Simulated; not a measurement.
# Sr2Ti2B: one candidate structure

Where does Sr2Ti2B go from the start given, ThCr2Si2 type (I4/mmm, No. 139)?

Computed with an electronic-structure code (DFT PBE, scalar-relativistic, plane waves, PAW, unless a step's input says otherwise).

### 1 The starting structure

The structure is tetragonal, space group I4/mmm (No. 139). Conventional cell: a = 4.221 Å, b = 4.221 Å, c = 11.075 Å, α = 90.00°, β = 90.00°, γ = 90.00°. Sr (site symmetry -4m2) has 4 Ti at 2.52 Å and 4 Sr at 2.98 Å and 4 B at 3.48 Å as nearest neighbours. Ti (site symmetry 4mm) is surrounded by 4 Sr at 2.52 Å and 1 Ti at 2.79 Å and 4 B at 3.29 Å. Around B (site symmetry 4/mmm) lie 8 Ti at 3.29 Å and 8 Sr at 3.48 Å.

Coordinates:

```cif
data_structure
_symmetry_space_group_name_H-M 'P 1'
_symmetry_Int_Tables_number 1
_cell_length_a 6.2909
_cell_length_b 6.2909
_cell_length_c 6.2909
_cell_angle_alpha 140.794
_cell_angle_beta 140.794
_cell_angle_gamma 56.650
_cell_volume 98.67
loop_
_atom_site_label
_atom_site_type_symbol
_atom_site_fract_x
_atom_site_fract_y
_atom_site_fract_z
_atom_site_occupancy
Sr1 Sr 0.25000 0.75000 0.50000 1
Sr2 Sr 0.75000 0.25000 0.50000 1
Ti1 Ti 0.62600 0.62600 0.00000 1
Ti2 Ti 0.37400 0.37400 0.00000 1
B1 B 0.00000 0.00000 0.00000 1
```

### 2 A first look at the start

The input, input.yaml:

```yaml
crystal:
  lattice:
    - [-2.1106044726, 2.1106044726, 5.5377246062]
    - [2.1106044726, -2.1106044726, 5.5377246062]
    - [2.1106044726, 2.1106044726, -5.5377246062]
  atoms:
    - { symbol: Sr, position: [0.25, 0.75, 0.5] }
    - { symbol: Sr, position: [0.75, 0.25, 0.5] }
    - { symbol: Ti, position: [0.626, 0.626, 0.0] }
    - { symbol: Ti, position: [0.374, 0.374, 0.0] }
    - { symbol: B, position: [0.0, 0.0, 0.0] }
basis:
  ecutwfc: 420
kpoints:
  mp_grid: { grid: [6, 6, 6] }
hamiltonian:
  xc: pbe
scf:
  occupations: { method: gaussian, width: 0.1 }
  lower_state_search: "off"
output:
  forces: true
  stress: true
  eigenvalues: true
```

Command:

```bash
dft run input.yaml --threads 1 --pin off --max-ram 2560MiB --backend cpu --events-out ev --progress --plain --runs-dir out
```

The log of the run (excerpt; [...] marks lines left out):

```text
[...]
SCF converged after 7 iterations
Free energy (F): -12228.723571 eV
[...]
E sigma→0 (E₀):  -12228.700646 eV
Entropy (-TS):   -0.045850 eV (-9.170 meV/atom)
Fermi energy:    11.306718 eV
[...]
--- Forces (eV/Å), atoms counted from 1 ---
  atom   1  Sr     0.00000000    -0.00000000     0.00000000
  atom   2  Sr     0.00000000    -0.00000000     0.00000000
  atom   3  Ti     0.00000000     0.00000000    -4.87556876
  atom   4  Ti     0.00000000    -0.00000000     4.87556876
  atom   5  B      0.00000000     0.00000000     0.00000000
[...]
--- Stress (GPa, compression-positive) ---
       15.709711       0.000000      -0.000000
        0.000000      15.709711       0.000000
        0.000000      -0.000000       3.763695
  P = ⅓ Tr σ = 11.7277 GPa (117.277 kbar)
--- Band table (eV; the first three rows and the last of 30) ---
[...]
```

Wall time 6 s (1 thread of Arm Neoverse V2, shared host); peak memory 0.37 GiB.

The probe gives pressure 11.7 GPa, largest force 4.88 eV/Å, gap on this mesh none (metal). Stress or forces are large, so a loose relaxation on a coarse mesh comes first.

(Part 1 of 3 ends here.)
